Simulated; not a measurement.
# YCo2Ge2: the cost of one run

Program: an electronic-structure code. Level of theory: DFT PBE, scalar-relativistic, plane waves, PAW. These are calculated values, not measurements.

### Step 1. The structure to begin with

The structure is tetragonal, space group I4/mmm (No. 139). Conventional cell: a = 3.949 Å, b = 3.949 Å, c = 10.169 Å, α = 90.00°, β = 90.00°, γ = 90.00°. Y (site symmetry 4/mmm) is surrounded by 8 Ge at 3.08 Å and 8 Co at 3.22 Å. Co (site symmetry -4m2) is surrounded by 4 Ge at 2.33 Å. Around Ge (site symmetry 4mm) lie 4 Co at 2.33 Å and 1 Ge at 2.61 Å.

Coordinates:

```cif
data_structure
_symmetry_space_group_name_H-M 'P 1'
_symmetry_Int_Tables_number 1
_cell_length_a 5.8009
_cell_length_b 5.8009
_cell_length_c 5.8009
_cell_angle_alpha 140.199
_cell_angle_beta 140.199
_cell_angle_gamma 57.551
_cell_volume 79.30
loop_
_atom_site_label
_atom_site_type_symbol
_atom_site_fract_x
_atom_site_fract_y
_atom_site_fract_z
_atom_site_occupancy
Y1 Y 0.00000 0.00000 0.00000 1
Co1 Co 0.75000 0.25000 0.50000 1
Co2 Co 0.25000 0.75000 0.50000 1
Ge1 Ge 0.62809 0.62809 0.00000 1
Ge2 Ge 0.37191 0.37191 0.00000 1
```

This cell comes from an earlier session at PBE: 15.859 Å³/atom at 0.00 GPa, on a 6×6×6 mesh.

### Step 2. Antiferromagnetic, in the primitive chemical cell

The input, input.yaml:

```yaml
crystal:
  lattice:
    - [-1.9745526541, 1.9745526541, 5.084576295]
    - [1.9745526541, -1.9745526541, 5.084576295]
    - [1.9745526541, 1.9745526541, -5.084576295]
  atoms:
    - { symbol: "Y", position: [0.0, 0.0, 0.0] }
    - { symbol: Co, position: [0.75, 0.25, 0.5], spin: 1.5 }
    - { symbol: Co, position: [0.25, 0.75, 0.5], spin: -1.5 }
    - { symbol: Ge, position: [0.6280887883, 0.6280887883, 0.0] }
    - { symbol: Ge, position: [0.3719112117, 0.3719112117, 0.0] }
basis:
  ecutwfc: 300
  ecutrho_ratio: 4
kpoints:
  mp_grid: { grid: [6, 6, 6] }
hamiltonian:
  xc: pbe
scf:
  occupations: { method: gaussian, width: 0.05 }
  lower_state_search: "off"
output:
  forces: true
  stress: true
  eigenvalues: true
  populations: true
magnetization:
  spin_polarized: true
```

Launch:

```bash
> dft run input.yaml --threads 1 --pin off --max-ram 2560MiB --backend cpu --events-out ev --progress --plain --runs-dir out
```

Q: Estimate wall time and peak memory on 1 thread of Arm Neoverse V2, shared host.

About 38 s, with a peak of 0.39 GiB.
